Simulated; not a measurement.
# BiSb3O: the cost of one run

Method: DFT PBE, scalar-relativistic, plane waves, PAW.

### Step 1. The starting structure

It takes space group Pm-3m (No. 221, cubic). The conventional cell has a = 4.808 Å, b = 4.808 Å, c = 4.808 Å, α = 90.00°, β = 90.00°, γ = 90.00°. Sb (site symmetry 4/mmm) is surrounded by 2 Bi at 2.40 Å and 8 Sb at 3.40 Å and 4 O at 3.40 Å. Around Bi (site symmetry m-3m) lie 6 Sb at 2.40 Å. Around O (site symmetry m-3m) lie 12 Sb at 3.40 Å.

Structure file:

```
CELL_PARAMETERS angstrom
4.80801 0.00000 0.00000
0.00000 4.80801 0.00000
0.00000 0.00000 4.80801
ATOMIC_POSITIONS crystal
Sb 0.50000 0.00000 0.00000
Sb 0.00000 0.50000 0.00000
Sb 0.00000 0.00000 0.50000
Bi 0.00000 0.00000 0.00000
O 0.50000 0.50000 0.50000
```

The cell is invented: species swapped into a database cell of SrCrO3 (Pm-3m, No. 221), with O on the Sr sites, Bi on the Cr sites and Sb on the O sites. The dimensions are guesses.

### Step 2. The guess as it stands, on a coarse mesh

Contents of input.yaml:

```yaml
crystal:
  lattice:
    - [4.80801314, 0.0, 0.0]
    - [0.0, 4.80801314, 0.0]
    - [0.0, 0.0, 4.80801314]
  atoms:
    - { symbol: Sb, position: [0.5, 0.0, 0.0] }
    - { symbol: Sb, position: [0.0, 0.5, 0.0] }
    - { symbol: Sb, position: [0.0, 0.0, 0.5] }
    - { symbol: Bi, position: [0.0, 0.0, 0.0] }
    - { symbol: O, position: [0.5, 0.5, 0.5] }
basis:
  ecutwfc: 420
kpoints:
  mp_grid: { grid: [4, 4, 4] }
hamiltonian:
  xc: pbe
scf:
  occupations: { method: gaussian, width: 0.1 }
  lower_state_search: "off"
output:
  forces: true
  stress: true
  eigenvalues: true
```

Run with:

```
dft run input.yaml --threads 1 --pin off --max-ram 2560MiB --backend cpu --events-out ev --progress --plain --runs-dir out
```

**Question.** How long does this run take on 1 thread of Intel Xeon Platinum 8259CL at 2.50GHz (Skylake/Cascade Lake), shared host, and how much memory does it need?

About 7.3 s, with a peak of 0.44 GiB.
